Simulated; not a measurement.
## CH7BN2S, SMILES NBC(N)S: a geometry optimisation

Run with the DFT code, driven from Python.

The script reads `ch7bn2s.xyz`:
```text
12

N    -2.03710    0.15770   -0.12540
B    -0.74710   -0.21760   -0.72130
C     0.57430    0.02090    0.08420
N     1.35170   -1.24700    0.31970
S     1.69610    1.11420   -0.87790
H    -2.02850    1.24090    0.06800
H    -2.16640   -0.29030    0.78030
H    -0.66420   -0.69930   -1.79610
H     0.37900    0.51750    1.11610
H     0.68900   -1.83020    0.99280
H     2.15670   -1.06860    0.86180
H     0.87350    2.24680   -0.66820
```

Script `opt.py`:
```python
'''Geometry optimisation of CH7BN2S.'''

import dft as az
import numpy as np


def main() -> None:
    mol = az.Crystal.molecule_from_extxyz('ch7bn2s.xyz')

    job = mol.calculation().basis(gaussian='cc-pVDZ').functional('r2scan')
    symbols = [site.symbol for site in mol.cartesian_sites]
    start = np.array([site.position_ang for site in mol.cartesian_sites], dtype=float)
    report = job.relax(force_tolerance=0.02).run(threads=1, pin='off').report
    end = np.array(report['positions_ang'])

    print('reference energy %16.6f eV' % report['reference_energy_ev'])
    print('total energy     %16.6f eV' % report['free_energy_ev'])
    print('occupied (up, down):', report['n_occupied'], ' virtual:', report['n_virtual'], ' frozen:', report['n_frozen'])

    print('bond        before    after (A)')
    for i, j in [(0, 1), (0, 5), (0, 6), (1, 2), (1, 7), (2, 3), (2, 4), (2, 8), (3, 9), (3, 10), (4, 11)]:
        d0, d1 = (np.linalg.norm(xyz[i] - xyz[j]) for xyz in (start, end))
        print(f'{symbols[i]}{i}-{symbols[j]}{j}'.ljust(10), f'{d0:8.4f} {d1:8.4f}')

    charges = report['charge_distribution']
    print('dipole moment', round(4.803205 * float(np.linalg.norm(charges['dipole_moment_e_ang'])), 3), 'D')
    print('Mulliken:', [(s, round(q, 3)) for s, q in zip(symbols, charges['mulliken_charges_e'])])
    with open('ch7bn2s_opt.xyz', 'w') as handle:
        handle.write(f'{len(symbols)}\nrelaxed CH7BN2S\n')
        handle.writelines(f'{s:2s} {x:11.6f} {y:11.6f} {z:11.6f}\n' for s, (x, y, z) in zip(symbols, end))


if __name__ == '__main__':
    main()
```

```console
$ python opt.py
reference energy    -15640.437811 eV
total energy        -15640.437811 eV
occupied (up, down): [24, 24]  virtual: [85, 85]  frozen: 0
bond        before    after (A)
N0-B1        1.4697   1.3974
N0-H5        1.1004   1.0122
N0-H6        1.0187   1.0141
B1-C2        1.5658   1.5786
B1-H7        1.1807   1.2074
C2-N3        1.5058   1.4459
C2-S4        1.8383   1.8901
C2-H8        1.1617   1.1103
N3-H9        1.1101   1.0201
N3-H10       0.9868   1.0206
S4-H11       1.4154   1.3587
dipole moment 3.825 D
Mulliken: [('N', -0.027), ('B', -0.022), ('C', -0.12), ('N', -0.178), ('S', -0.104), ('H', 0.104), ('H', 0.091), ('H', -0.023), ('H', 0.019), ('H', 0.099), ('H', 0.092), ('H', 0.069)]
```

File `ch7bn2s_opt.xyz` afterwards:
```text
12
relaxed CH7BN2S
N    -1.878900    0.428115   -0.107157
B    -0.718095   -0.223496   -0.532249
C     0.627727   -0.088526    0.281643
N     1.475322   -1.258064    0.215538
S     1.517592    1.233702   -0.734379
H    -2.735703    0.436706   -0.646073
H    -1.926481    0.998071    0.730218
H    -0.744824   -0.892573   -1.536913
H     0.503685    0.347975    1.294989
H     0.923008   -2.102004    0.368082
H     2.201075   -1.229159    0.932536
H     0.832594    2.294254   -0.232235
```

Reading the output:
- Total energies depend on the basis set; only differences at equal settings carry meaning.
- The end point is the stationary point reached from this start; no frequency run checks that it is a minimum, and the basis set is modest.
- Finished in 2.2 min on 1 thread of Arm Neoverse V1 (shared host), peak memory 0.25 GiB.

(Lines on the test bed's own set-up are left out of the output.)
